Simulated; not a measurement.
# Hf3ZrTe8: the cost of one run

Program: an electronic-structure code. Level of theory: DFT PBE, scalar-relativistic, plane waves, PAW. These are calculated values, not measurements.

## Step 1: Starting point

The structure is monoclinic, space group P2/m (No. 10). Conventional cell: a = 6.695 Å, b = 7.731 Å, c = 6.808 Å, α = 90.00°, β = 90.00°, γ = 90.00°. Around Zr (site symmetry 2/m) lie 6 Te at 2.80 Å. Hf (site symmetry 2/m) is surrounded by 6 Te at 2.80 Å. Hf (site symmetry 2) is surrounded by 6 Te at 2.80 Å. Te (site symmetry 1) is surrounded by 2 Hf at 2.80 Å and 1 Zr at 2.80 Å. Te (site symmetry m) has 1 Zr at 2.80 Å and 2 Hf at 2.80 Å as nearest neighbours. Te (site symmetry m) is surrounded by 3 Hf at 2.80 Å.

Structure file:

```
CELL_PARAMETERS angstrom
6.69485 0.00000 0.00000
0.00000 7.73054 0.00000
0.00000 0.00000 6.80843
ATOMIC_POSITIONS crystal
Zr 0.00000 0.50000 0.00000
Hf 0.00000 0.00000 0.00000
Hf 0.50000 0.25000 0.00000
Hf 0.50000 0.75000 0.00000
Te 0.83333 0.25000 0.24730
Te 0.33333 0.50000 0.24730
Te 0.83333 0.75000 0.24730
Te 0.33333 0.00000 0.24730
Te 0.16667 0.25000 0.75270
Te 0.66667 0.50000 0.75270
Te 0.16667 0.75000 0.75270
Te 0.66667 0.00000 0.75270
```

The start is an ordering of an alloy on its end members' structure types: elements ordered on the sites of the HfTe2 type, Hf/Zr on Hf (P2/m, No. 10).

## Step 2: A first look at the guess

The input, input.yaml:

```yaml
crystal:
  lattice:
    - [6.69484718, 0.0, 0.0]
    - [0.0, 7.73054364, 0.0]
    - [0.0, 0.0, 6.80843428]
  atoms:
    - { symbol: Zr, position: [0.0, 0.5, 0.0] }
    - { symbol: Hf, position: [0.0, 0.0, 0.0] }
    - { symbol: Hf, position: [0.5, 0.25, 0.0] }
    - { symbol: Hf, position: [0.5, 0.75, 0.0] }
    - { symbol: Te, position: [0.83333333, 0.25, 0.24730065] }
    - { symbol: Te, position: [0.33333333, 0.5, 0.24730065] }
    - { symbol: Te, position: [0.83333333, 0.75, 0.24730065] }
    - { symbol: Te, position: [0.33333333, 0.0, 0.24730065] }
    - { symbol: Te, position: [0.16666667, 0.25, 0.75269935] }
    - { symbol: Te, position: [0.66666667, 0.5, 0.75269935] }
    - { symbol: Te, position: [0.16666667, 0.75, 0.75269935] }
    - { symbol: Te, position: [0.66666667, 0.0, 0.75269935] }
basis:
  ecutwfc: 420
kpoints:
  mp_grid: { grid: [4, 2, 4] }
hamiltonian:
  xc: pbe
scf:
  occupations: { method: gaussian, width: 0.1 }
  lower_state_search: "off"
output:
  forces: true
  stress: true
  eigenvalues: true
```

On the command line:

```bash
$ dft run input.yaml --threads 4 --pin off --max-ram 8192MiB --backend cpu --events-out ev --progress --plain --runs-dir out
```

**Question.** How long does this run take on 4 threads of Intel Xeon Platinum 8259CL at 2.50GHz (Skylake/Cascade Lake), shared host, and how much memory does it need?

About 12 s, with a peak of 1.7 GiB.
